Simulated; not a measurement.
# C4H3F3: geometry optimisation

Computed with an electronic-structure code. Level: RKS r2SCAN0-D4/def2-SVP.

## 1. The system as given

SMILES `FC1=CC(F)(F)C1`, 10 atoms, charge 0, spin multiplicity 1.

Atoms are counted from 1 here; the program's logs count them from 0.

Bond lengths: F1–C2 1.322 Å, C2–C3 1.351 Å, C2–C7 1.510 Å, C3–C4 1.512 Å, C3–H8 1.096 Å, C4–F5 1.366 Å, C4–F6 1.366 Å, C4–C7 1.566 Å, C7–H9 1.109 Å, C7–H10 1.109 Å. Angles: F1–C2–C3 133.2°, F1–C2–C7 128.2°, C3–C2–C7 98.7°, C2–C3–C4 89.6°, C2–C3–H8 136.7°, C4–C3–H8 133.8°, C3–C4–F5 115.8°, C3–C4–F6 115.6°, C3–C4–C7 89.7°, F5–C4–F6 106.6°, F5–C4–C7 114.5°, F6–C4–C7 114.3°, C2–C7–C4 82.0°, C2–C7–H9 116.4°, C2–C7–H10 116.4°, C4–C7–H9 114.3°, C4–C7–H10 114.3°, H9–C7–H10 110.8°.

Geometry (Å):

```
F     1.1417   -1.7802    1.2127
C     0.4548   -0.8861    0.5221
C    -0.6745   -0.9570   -0.2151
C    -0.5586    0.5205   -0.5131
F    -0.3901    0.8495   -1.8285
F    -1.5781    1.2991   -0.0427
C     0.7501    0.5837    0.3449
H    -1.3951   -1.7331   -0.4975
H     1.6620    0.8369   -0.2324
H     0.6712    1.2153    1.2526
```

## 2. Relaxation

Contents of input.yaml:

```yaml
crystal:
  periodic: [false, false, false]
  atoms:
    - { symbol: F, position_ang: [1.141746, -1.780168, 1.212668] }
    - { symbol: C, position_ang: [0.454764, -0.886112, 0.522128] }
    - { symbol: C, position_ang: [-0.674513, -0.956956, -0.215141] }
    - { symbol: C, position_ang: [-0.558626, 0.520487, -0.513053] }
    - { symbol: F, position_ang: [-0.390148, 0.84947, -1.828502] }
    - { symbol: F, position_ang: [-1.57814, 1.299072, -0.042726] }
    - { symbol: C, position_ang: [0.750083, 0.583736, 0.344882] }
    - { symbol: H, position_ang: [-1.395138, -1.733109, -0.497473] }
    - { symbol: H, position_ang: [1.662018, 0.836937, -0.232446] }
    - { symbol: H, position_ang: [0.671153, 1.215342, 1.252561] }
basis:
  gaussian: { orbitals: def2-SVP }
hamiltonian:
  xc: { name: r2SCAN0 }
  dispersion: d4
output:
  forces: true
relax:
  f_tol: 0.003
  max_steps: 120
```

On the command line:

```bash
$ dft run input.yaml --threads 1 --pin off --max-ram 2560MiB --backend cpu --events-out ev --progress --plain --runs-dir out
```

**Question.** How long does this run take on 1 thread of Arm Neoverse V1, shared host, and how much memory does it need?

About 62 s, with a peak of 0.29 GiB.
